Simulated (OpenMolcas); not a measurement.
# doublet GeS−: levels of theory compared

Aim: a comparison of 4 runs (UB3LYP/6-31G*, UPBE/aug-cc-pVTZ, USVWN5/aug-cc-pVTZ, UTPSS/aug-cc-pVTZ) of doublet GeS−. 

Program for the calculation: OpenMolcas 26.06.

1 further run of the same task is left out (it didn't finish).

## Step 1: The structure to begin with

GeS−: 2 atoms, total charge -1, spin state doublet. As SMILES of the parent species, `[S+]#[Ge-]`. The bond length is the one measured for the parent species. That shape belongs to the parent species and isn't relaxed for this state.

Bond lengths: S1–Ge2 2.012 Å.

## Step 2: A single-point energy at UB3LYP/6-31G(d) (spherical functions) (run 1)

Input file run.input:

```
>>> EXPORT MOLCAS_PRINT=2

&GATEWAY
 BasLib
 $CurrDir
 BasisSet
 S.6-31Gs....
 S1 0.000000 0.000000 0.000000 angstrom
 End of Basis
 BasisSet
 Ge.6-31Gs....
 Ge2 0.000000 0.000000 2.012086 angstrom
 End of Basis

&SEWARD
 GridInput
 Grid=UltraFine
 End of Grid

&SCF
 UHF
 Charge
 -1
 Spin
 2
 KSDFT
 B3LYP
 Thresholds
 1e-10 1e-07 1e-07 1e-05
 PrOrbitals
 0
```

The basis set 6-31G* is read from a file made from the Basis Set Exchange's data (not shown).

On the command line:

```bash
export MOLCAS_MEM=1860
pymolcas run.input > run.log
```

Log:

```text
--- Start Module: gateway ---
[...]
--- Stop Module: gateway /rc=_RC_ALL_IS_WELL_ ---
--- Start Module: seward ---
[...]
      Basis functions           50
--- Stop Module: seward /rc=_RC_ALL_IS_WELL_ ---
[...]
--- Start Module: scf ---
[...]
       Convergence after  26 Iterations
[...]
::    Total KS-DFT energy                           -2474.9976489628
[...]
      Total spin, S                                     0.5010107866
[...]
      Total electronic charge=   49.000000
      Total            charge=   -1.000000
[...]
      Dipole Moment (debye):
      Origin of the operator (angstrom)=    0.0000    0.0000    1.4046
                   X=  3.5045E-16               Y=  2.6731E-15               Z=  1.5058E+00           Total=  1.5058E+00
      Center of Charge (angstrom)
[...]
--- Stop Module: scf /rc=_RC_ALL_IS_WELL_ ---
[...]
```

Wall time 12 s (1 thread of Arm Neoverse V1, shared host); peak memory 0.38 GiB.

## Step 3: A single-point energy at UPBE/aug-cc-pVTZ (run 2)

Input file run.input:

```
>>> EXPORT MOLCAS_PRINT=2
&gateway
baslib=$CurrDir
coord
2
angstrom
S        0.000000       0.000000       0.000000
Ge       0.000000       0.000000       2.012086
basis=aug-cc-pVTZ
group=NoSym
&seward
gridinput
Grid=UltraFine
End of Grid
&scf
uhf
charge=-1
spin=2
ksdft=PBE
thresholds=1e-10 1e-07 1e-07 1e-05
prorbitals=1 2
```

The basis set aug-cc-pVTZ is read from a file made from the Basis Set Exchange's data (not shown).

On the command line:

```bash
export MOLCAS_MEM=1860
pymolcas run.input > run.log
```

Log:

```text
--- Start Module: gateway ---
[...]
--- Stop Module: gateway /rc=_RC_ALL_IS_WELL_ ---
--- Start Module: seward ---
[...]
      Basis functions          109
--- Stop Module: seward /rc=_RC_ALL_IS_WELL_ ---
[...]
--- Start Module: scf ---
[...]
       Convergence after  30 Iterations
[...]
::    Total KS-DFT energy                           -2474.8233883522
[...]
      Total spin, S                                     0.5014161253
[...]
      Total electronic charge=   49.000000
      Total            charge=   -1.000000
[...]
      Dipole Moment (debye):
      Origin of the operator (angstrom)=    0.0000    0.0000    1.4046
                   X=  2.0063E-14               Y= -1.0607E-16               Z=  6.1969E-01           Total=  6.1969E-01
      Center of Charge (angstrom)
[...]
--- Stop Module: scf /rc=_RC_ALL_IS_WELL_ ---
[...]
```

Run time: 52 s. Hardware: 1 thread of Arm Neoverse V1, shared host; peak memory 0.64 GiB.

## Step 4: A single-point energy at USVWN5/aug-cc-pVTZ (run 3)

Input file struct.xyz:

```xyz
2

S      0.000000     0.000000     0.000000
Ge     0.000000     0.000000     2.012086
```

Input file calc.inp:

```
&GATEWAY
  BASLIB=$CurrDir
  COORD=struct.xyz
  BASIS=aug-cc-pVTZ
  GROUP=NoSym

&SEWARD
  GRIDINPUT
  Grid=UltraFine
  End of Grid

&SCF
  UHF
  CHARGE=-1
  SPIN=2
  KSDFT=SVWN5
  THRESHOLDS=1e-10 1e-07 1e-07 1e-05
  PRORBITALS=1 1
```

The basis set aug-cc-pVTZ is read from a file made from the Basis Set Exchange's data (not shown).

On the command line:

```bash
export MOLCAS_MEM=1860
pymolcas calc.inp > calc.log
```

Log:

```text
--- Start Module: gateway ---
[...]
--- Stop Module: gateway /rc=_RC_ALL_IS_WELL_ ---
--- Start Module: seward ---
[...]
      Basis functions          109
--- Stop Module: seward /rc=_RC_ALL_IS_WELL_ ---
[...]
--- Start Module: scf ---
[...]
       Convergence after  31 Iterations
[...]
::    Total KS-DFT energy                           -2470.8042149128
[...]
      Total spin, S                                     0.5006173900
[...]
      Total electronic charge=   49.000000
      Total            charge=   -1.000000
[...]
      Dipole Moment (debye):
      Origin of the operator (angstrom)=    0.0000    0.0000    1.4046
                   X= -2.3711E-14               Y= -8.9190E-15               Z=  6.4305E-01           Total=  6.4305E-01
      Center of Charge (angstrom)
[...]
--- Stop Module: scf /rc=_RC_ALL_IS_WELL_ ---
[...]
```

Run time: 35 s. Hardware: 1 thread of Arm Neoverse V1, shared host; peak memory 0.64 GiB.

## Step 5: A single-point energy at UTPSS/aug-cc-pVTZ (run 4)

Input file mol.input:

```
* GeS Kohn-Sham DFT

&GATEWAY
  BasLib
  $CurrDir
  Coord
  2
  angstrom
  S        0.000000       0.000000       0.000000
  Ge       0.000000       0.000000       2.012086
  Basis
  aug-cc-pVTZ
  Group
  NoSym

&SEWARD
  GridInput
  Grid=UltraFine
  End of Grid

&SCF
  UHF
  Charge
  -1
  Spin
  2
  KSDFT
  2
  1.0 MGGA_X_TPSS
  1.0 MGGA_C_TPSS
  Thresholds
  1e-10 1e-07 1e-07 1e-05
  PrOrbitals
  1 2
```

The basis set aug-cc-pVTZ is read from a file made from the Basis Set Exchange's data (not shown).

On the command line:

```bash
export MOLCAS_MEM=1860
pymolcas mol.input > mol.log
```

Log:

```text
--- Start Module: gateway ---
[...]
--- Stop Module: gateway /rc=_RC_ALL_IS_WELL_ ---
--- Start Module: seward ---
[...]
      Basis functions          109
--- Stop Module: seward /rc=_RC_ALL_IS_WELL_ ---
[...]
--- Start Module: scf ---
[...]
       Convergence after  31 Iterations
[...]
::    Total KS-DFT energy                           -2475.2980551467
[...]
      Total spin, S                                     0.5019633551
[...]
      Total electronic charge=   49.000000
      Total            charge=   -1.000000
[...]
      Dipole Moment (debye):
      Origin of the operator (angstrom)=    0.0000    0.0000    1.4046
                   X=  6.9522E-15               Y=  3.5912E-16               Z=  7.9505E-01           Total=  7.9505E-01
      Center of Charge (angstrom)
[...]
--- Stop Module: scf /rc=_RC_ALL_IS_WELL_ ---
[...]
```

Run time: 85 s. Hardware: 1 thread of Arm Neoverse V1, shared host; peak memory 0.64 GiB.

## Step 6: All runs side by side

| run | level | energy (Eh) | HOMO energy (eV) | LUMO energy (eV) | ⟨S²⟩ | wall time |
| --- | --- | --- | --- | --- | --- | --- |
| 1 | UB3LYP/6-31G* (spherical functions) | -2474.997649 | 2.03 | 3.35 | 0.752 | 12 s |
| 2 | UPBE/aug-cc-pVTZ | -2474.823388 | 1.83 | 1.98 | 0.753 | 52 s |
| 3 | USVWN5/aug-cc-pVTZ | -2470.804215 | 1.81 | 1.82 | 0.751 | 35 s |
| 4 | UTPSS/aug-cc-pVTZ | -2475.298055 | 1.85 | 2.13 | 0.754 | 85 s |

## Step 7: Results

| quantity | value |
| --- | --- |
| run 4: total energy | -2475.29806 Eh |
| run 4: HOMO energy (highest over α and β) | 1.85 eV |
| run 4: LUMO energy (lowest over α and β) | 2.13 eV |
| run 4: ⟨S²⟩ | 0.754 |

In words: Totals of different functionals can't be ranked against each other. In runs 1, 2, 3, 4 the HOMO lies above zero, so the outermost electron may be held by the basis alone. All runs together took 3.1 min, the longest 85 s.
